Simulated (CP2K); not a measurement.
# C2F6 (hexafluoroethane) at GFN2-xTB

Aim: the energy change on altering one bond length of C2F6 (hexafluoroethane) at GFN2-xTB, from 2 runs. 

The calculation is run with CP2K 2026.2.

4 further runs of the same task are left out: 4 set aside as unsound or not needed.

## Step 1: The molecule

C2F6 has 8 atoms, charge 0, and is taken as a singlet. As SMILES, `FC(F)(F)C(F)(F)F`. Geometry: relaxed at PBE0-D4/def2-TZVP.

Bond lengths: F1–C2 1.325 Å, C2–F3 1.325 Å, C2–F4 1.325 Å, C2–C5 1.549 Å, C5–F6 1.325 Å, C5–F7 1.325 Å, C5–F8 1.325 Å. Some angles: F1–C2–F3 109.1°, F1–C2–F4 109.1°, F1–C2–C5 109.8°, F3–C2–F4 109.1°, F3–C2–C5 109.8°, F4–C2–C5 109.8°, C2–C5–F6 109.8°, C2–C5–F7 109.8°, C2–C5–F8 109.8°, F6–C5–F7 109.1°.

## Step 2: The energy at GFN2-xTB

calc.inp reads:

```
&force_eval
  method Quickstep
  &dft
    &qs
      method XTB
      eps_default 1.0E-10
      &xtb
        gfn_type TBLITE
        &tblite
          method GFN2
        &end tblite
        check_atomic_charges F
      &end xtb
    &end qs
    &poisson
      periodic NONE
      poisson_solver ANALYTIC
    &end poisson
    &scf
      scf_guess ATOMIC
      eps_scf 1.0E-07
      max_scf 150
      added_mos 2
      &diagonalization
        algorithm STANDARD
      &end diagonalization
      &mixing
        method DIRECT_P_MIXING
        alpha 0.4
      &end mixing
      &smear ON
        method FERMI_DIRAC
        electronic_temperature [K] 300
      &end smear
    &end scf
    &print
      &moments
        periodic F
        reference COM
        max_moment 1
      &end moments
      &mo ON
        energies T
        occupation_numbers T
        ndigits 6
        &each
          qs_scf 0
        &end each
        add_last NUMERIC
      &end mo
      &hirshfeld OFF
      &end hirshfeld
    &end print
  &end dft
  &subsys
    &cell
      abc 11.2 11 10.3
      periodic NONE
    &end cell
    &coord
      F      6.664785     4.731210     6.302250
      C      6.261865     5.101170     5.095340
      F      7.195285     5.859750     4.539330
      F      6.077775     4.021860     4.349030
      C      4.936545     5.895740     5.205140
      F      5.122215     6.978140     5.946610
      F      4.530535     6.260670     3.997750
      F      4.004715     5.139220     5.766560
    &end coord
  &end subsys
&end force_eval
&global
  project calc
  run_type ENERGY
  print_level MEDIUM
&end global
```

The run is started by

```bash
$ OMP_NUM_THREADS=1 cp2k.psmp -i calc.inp > calc.out 2>&1
```

Output:

```text
CP2K| version string:                                       CP2K version 2026.2
[...]
 GLOBAL| Method name                                                        CP2K
[...]
 GLOBAL| Run type                                                         ENERGY
[...]
                             - Atoms:                                          8
[...]
                             - Spherical basis functions:                     32
[...]
 Number of electrons:                                                         50
[...]
  *** SCF run converged in    12 steps ***
[...]
  Fermi energy:                                                -0.08095063696288
[...]
 TB_DIPOLE| Moment [Debye]         -0.00012374      -0.00017293      -0.00013604
 TB_DIPOLE| Derivative [a.u.]       0.00000000       0.00000000       0.00000000
[...]
 ENERGY| Total FORCE_EVAL ( QS ) energy [hartree]            -32.663085414536923
[...]
```

Run time: 1.9 s. Hardware: 1 thread of AMD EPYC (Zen 3), shared host; peak memory 0.18 GiB.

## Step 3: The distorted shape

job.inp reads:

```
&FORCE_EVAL
    METHOD Quickstep
    &DFT
        &QS
            METHOD XTB
            EPS_DEFAULT 1.0E-10
            &XTB
                GFN_TYPE TBLITE
                &TBLITE
                    METHOD GFN2
                &END TBLITE
                CHECK_ATOMIC_CHARGES F
            &END XTB
        &END QS
        &POISSON
            PERIODIC NONE
            POISSON_SOLVER ANALYTIC
        &END POISSON
        &SCF
            SCF_GUESS ATOMIC
            EPS_SCF 1.0E-07
            MAX_SCF 150
            ADDED_MOS 2
            &DIAGONALIZATION
                ALGORITHM STANDARD
            &END DIAGONALIZATION
            &MIXING
                METHOD DIRECT_P_MIXING
                ALPHA 0.4
            &END MIXING
            &SMEAR ON
                METHOD FERMI_DIRAC
                ELECTRONIC_TEMPERATURE [K] 300
            &END SMEAR
        &END SCF
        &PRINT
            &MOMENTS
                PERIODIC F
                REFERENCE COM
                MAX_MOMENT 1
            &END MOMENTS
            &MO ON
                ENERGIES T
                OCCUPATION_NUMBERS T
                NDIGITS 6
                &EACH
                    QS_SCF 0
                &END EACH
                ADD_LAST NUMERIC
            &END MO
            &HIRSHFELD OFF
            &END HIRSHFELD
        &END PRINT
    &END DFT
    &SUBSYS
        &CELL
            ABC 11.2 11.5 10.3
            PERIODIC NONE
        &END CELL
        &COORD
            F      6.664785     5.251043     6.313192
            C      6.261865     5.621003     5.106282
            F      7.195285     6.379583     4.550272
            F      5.985728     4.002027     3.986809
            C      4.936545     6.415573     5.216082
            F      5.122215     7.497973     5.957552
            F      4.530535     6.780503     4.008692
            F      4.004715     5.659053     5.777502
        &END COORD
    &END SUBSYS
&END FORCE_EVAL
&GLOBAL
    PROJECT job
    RUN_TYPE ENERGY
    PRINT_LEVEL MEDIUM
&END GLOBAL
```

The run is started by

```bash
$ OMP_NUM_THREADS=1 cp2k.psmp -i job.inp -o job.out
```

Output:

```text
CP2K| version string:                                       CP2K version 2026.2
[...]
 GLOBAL| Method name                                                        CP2K
[...]
 GLOBAL| Run type                                                         ENERGY
[...]
                             - Atoms:                                          8
[...]
                             - Spherical basis functions:                     32
[...]
 Number of electrons:                                                         50
[...]
  *** SCF run converged in    27 steps ***
[...]
  Fermi energy:                                                -0.45456414827259
[...]
 TB_DIPOLE| Moment [Debye]          0.30204976       1.55131061       1.08384184
 TB_DIPOLE| Derivative [a.u.]       0.00000000       0.00000000       0.00000000
[...]
 ENERGY| Total FORCE_EVAL ( QS ) energy [hartree]            -32.575090377827046
[...]
```

Wall time 2 s (1 thread of AMD EPYC (Zen 3), shared host); peak memory 0.18 GiB.

## Step 4: Results

Level: GFN2-xTB.

| quantity | value |
| --- | --- |
| first shape: total energy | -32.66309 Eh |
| first shape: dipole moment (from atomic charges alone) | 0.00 D |
| first shape: HOMO energy | -14.65 eV |
| first shape: LUMO energy | -1.32 eV |
| first shape: HOMO–LUMO gap | 13.33 eV |
| first shape: dispersion energy | -10.81 kJ/mol |
| distorted shape: total energy | -32.57509 Eh |
| distorted shape: dipole moment (from atomic charges alone) | 1.92 D |
| distorted shape: HOMO energy | -13.95 eV |
| distorted shape: LUMO energy | -11.49 eV |
| distorted shape: HOMO–LUMO gap | 2.46 eV |
| distorted shape: dispersion energy | -10.66 kJ/mol |
| energy change with the C2–F4 bond stretched from 1.325 to 1.988 Å | 2.394 eV |

**Reading.** One bond (distorted shape) is far stretched, which a spin-restricted single reference describes badly. With the C2–F4 bond stretched from 1.325 to 1.988 Å the energy rises by 2.39 eV (55 kcal/mol). The first shape isn't relaxed at this level, so the change isn't measured from a minimum. A restricted reference can't describe the breaking bond well at this length. The dipole (distorted shape) comes from point charges on the atoms alone, without atomic dipoles, so it is partial.
